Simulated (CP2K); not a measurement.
# GFN2-xTB run of CH6F2GaN (SMILES [CH3][Ga-]([NH3+])([F])[F])

What is the vertical electron affinity of CH6F2GaN at GFN2-xTB? 

The calculation is run with CP2K 2026.2.

4 further runs of the same task are left out: 2 that didn't finish, 2 set aside as unsound or not needed.

## 1. The molecule

CH6F2GaN: 11 atoms, total charge 0, spin state singlet. SMILES: `[CH3][Ga-]([NH3+])([F])[F]`. The shape comes from GFN2-xTB, which is rough for such elements, and wasn't checked as a minimum.

Bond lengths: C1–Ga2 2.009 Å, Ga2–N3 2.202 Å, Ga2–F4 1.774 Å, Ga2–F5 1.775 Å, C1–H6 1.087 Å, C1–H7 1.090 Å, C1–H8 1.087 Å, N3–H9 1.021 Å, N3–H10 1.016 Å, N3–H11 1.016 Å. Some angles: C1–Ga2–N3 119.7°, C1–Ga2–F4 121.4°, C1–Ga2–F5 121.2°, N3–Ga2–F4 87.0°, N3–Ga2–F5 87.1°, F4–Ga2–F5 110.3°, Ga2–C1–H6 110.0°, Ga2–C1–H7 109.8°, Ga2–C1–H8 110.1°, Ga2–N3–H9 95.2°.

## 2. The energy at GFN2-xTB

The input, run.inp:

```
&GLOBAL
 PROJECT run
 RUN_TYPE ENERGY
 PRINT_LEVEL MEDIUM
&END GLOBAL
&FORCE_EVAL
 METHOD QS
 &DFT
  # Quickstep
  &QS
   METHOD XTB
   EPS_DEFAULT 1.0E-10
   &XTB
    GFN_TYPE TBLITE
    &TBLITE
     METHOD GFN2
    &END TBLITE
    CHECK_ATOMIC_CHARGES F
   &END XTB
  &END QS
  # no periodic images
  &POISSON
   PERIODIC NONE
   POISSON_SOLVER ANALYTIC
  &END POISSON
  # SCF settings
  &SCF
   SCF_GUESS ATOMIC
   EPS_SCF 1.0E-07
   MAX_SCF 150
   ADDED_MOS 8
   &DIAGONALIZATION
    ALGORITHM STANDARD
   &END DIAGONALIZATION
   &MIXING
    METHOD DIRECT_P_MIXING
    ALPHA 0.4
   &END MIXING
   &SMEAR ON
    METHOD FERMI_DIRAC
    ELECTRONIC_TEMPERATURE [K] 300
   &END SMEAR
  &END SCF
  # extra output
  &PRINT
   &MOMENTS
    PERIODIC F
    REFERENCE COM
    MAX_MOMENT 1
   &END MOMENTS
   &MO ON
    ENERGIES T
    OCCUPATION_NUMBERS T
    NDIGITS 6
    &EACH
     QS_SCF 0
    &END EACH
    ADD_LAST NUMERIC
   &END MO
   &HIRSHFELD OFF
   &END HIRSHFELD
  &END PRINT
 &END DFT
 &SUBSYS
  # vacuum box
  &CELL
   ABC 13 11.3 11.2
   PERIODIC NONE
  &END CELL
  &COORD
   SCALED T
   C    0.36617269   0.51365354   0.54844777
   Ga   0.50572577   0.51238451   0.47130670
   N    0.63894577   0.44291106   0.57043080
   F    0.53705962   0.40944292   0.35734687
   F    0.57722423   0.64486947   0.45231562
   H    0.36731038   0.56967389   0.62737188
   H    0.30940115   0.54850664   0.48606741
   H    0.34393885   0.42418717   0.57318438
   H    0.69059885   0.45658451   0.50314420
   H    0.66263962   0.49005619   0.64265313
   H    0.63887885   0.35513053   0.59022366
  &END COORD
 &END SUBSYS
&END FORCE_EVAL
```

Launch:

```bash
OMP_NUM_THREADS=1 cp2k.psmp run.inp > run.out
```

What it wrote:

```text
CP2K| version string:                                       CP2K version 2026.2
[...]
 GLOBAL| Method name                                                        CP2K
[...]
 GLOBAL| Run type                                                         ENERGY
[...]
                             - Atoms:                                         11
[...]
                             - Spherical basis functions:                     31
[...]
 Number of electrons:                                                         32
[...]
  *** SCF run converged in    16 steps ***
[...]
  Fermi energy:                                                -0.24528976495549
[...]
 TB_DIPOLE| Moment [Debye]          0.90835297      -2.18883709       5.02340548
 TB_DIPOLE| Derivative [a.u.]       0.00000000       0.00000000       0.00000000
[...]
 ENERGY| Total FORCE_EVAL ( QS ) energy [hartree]            -18.918832854104402
[...]
```

Wall time 0.24 s (1 thread of Arm Neoverse V2, shared host).

## 3. The doublet anion at the same level

The input, qs.inp:

```
&GLOBAL
  PROJECT qs
  RUN_TYPE ENERGY
  PRINT_LEVEL MEDIUM
&END GLOBAL

&FORCE_EVAL
  METHOD Quickstep
  &DFT
    CHARGE -1
    MULTIPLICITY 2
    LSD T
    ! Quickstep
    &QS
      METHOD XTB
      EPS_DEFAULT 1.0E-10
      &XTB
        GFN_TYPE TBLITE
        &TBLITE
          METHOD GFN2
        &END TBLITE
        CHECK_ATOMIC_CHARGES F
      &END XTB
    &END QS
    &POISSON
      PERIODIC NONE
      POISSON_SOLVER ANALYTIC
    &END POISSON
    ! self-consistent field
    &SCF
      SCF_GUESS ATOMIC
      EPS_SCF 1.0E-07
      MAX_SCF 150
      ADDED_MOS 2
      &DIAGONALIZATION
        ALGORITHM STANDARD
      &END DIAGONALIZATION
      &MIXING
        METHOD DIRECT_P_MIXING
        ALPHA 0.4
      &END MIXING
      &SMEAR ON
        METHOD FERMI_DIRAC
        ELECTRONIC_TEMPERATURE [K] 300
      &END SMEAR
    &END SCF
    ! extra output
    &PRINT
      &MOMENTS
        PERIODIC F
        REFERENCE COM
        MAX_MOMENT 1
      &END MOMENTS
      &MO ON
        ENERGIES T
        OCCUPATION_NUMBERS T
        NDIGITS 6
        &EACH
          QS_SCF 0
        &END EACH
        ADD_LAST NUMERIC
      &END MO
      &HIRSHFELD OFF
      &END HIRSHFELD
    &END PRINT
  &END DFT
  ! structure
  &SUBSYS
    &CELL
      ABC [angstrom] 13 11.3 11.2
      PERIODIC NONE
    &END CELL
    &COORD
      SCALED T
      C    0.36617269   0.51365354   0.54844777
      Ga   0.50572577   0.51238451   0.47130670
      N    0.63894577   0.44291106   0.57043080
      F    0.53705962   0.40944292   0.35734687
      F    0.57722423   0.64486947   0.45231562
      H    0.36731038   0.56967389   0.62737188
      H    0.30940115   0.54850664   0.48606741
      H    0.34393885   0.42418717   0.57318438
      H    0.69059885   0.45658451   0.50314420
      H    0.66263962   0.49005619   0.64265313
      H    0.63887885   0.35513053   0.59022366
    &END COORD
  &END SUBSYS
&END FORCE_EVAL
```

Launch:

```bash
OMP_NUM_THREADS=1 cp2k.psmp -i qs.inp > qs.out 2>&1
```

What it wrote:

```text
CP2K| version string:                                       CP2K version 2026.2
[...]
 GLOBAL| Method name                                                        CP2K
[...]
 GLOBAL| Run type                                                         ENERGY
[...]
                             - Atoms:                                         11
[...]
                             - Spherical basis functions:                     31
[...]
 Number of electrons:                                                         17
[...]
  *** SCF run converged in    14 steps ***
[...]
  Fermi energy:                                                 0.03401294364586
[...]
 TB_DIPOLE| Moment [Debye]          3.38521320      -1.84549383       2.93634073
 TB_DIPOLE| Derivative [a.u.]       0.00000000       0.00000000       0.00000000
[...]
 ENERGY| Total FORCE_EVAL ( QS ) energy [hartree]            -19.011732151133245
[...]
```

Wall time 0.26 s (1 thread of Arm Neoverse V2, shared host).

## 4. Summary of results

At GFN2-xTB:

```
                                                   quantity         value
                             singlet CH6F2GaN: total energy  -18.91883 Eh
singlet CH6F2GaN: dipole moment (from atomic charges alone)        5.55 D
                              singlet CH6F2GaN: HOMO energy     -11.57 eV
                              singlet CH6F2GaN: LUMO energy      -5.80 eV
                            singlet CH6F2GaN: HOMO–LUMO gap       5.77 eV
                                doublet anion: total energy  -19.01173 Eh
          doublet anion: HOMO energy (highest over α and β)       0.76 eV
           doublet anion: LUMO energy (lowest over α and β)       1.10 eV
          vertical electron affinity (to the doublet anion)      2.528 eV
```

In words: At fixed nuclei the extra electron is bound by 2.53 eV (244 kJ/mol). A minimal valence basis can't be trusted even for the sign of an electron affinity. xTB total energies overstate such differences by several eV unless an empirical shift is taken off; none is applied here. The dipole (singlet CH6F2GaN) comes from point charges on the atoms alone, without atomic dipoles, so it is partial. 
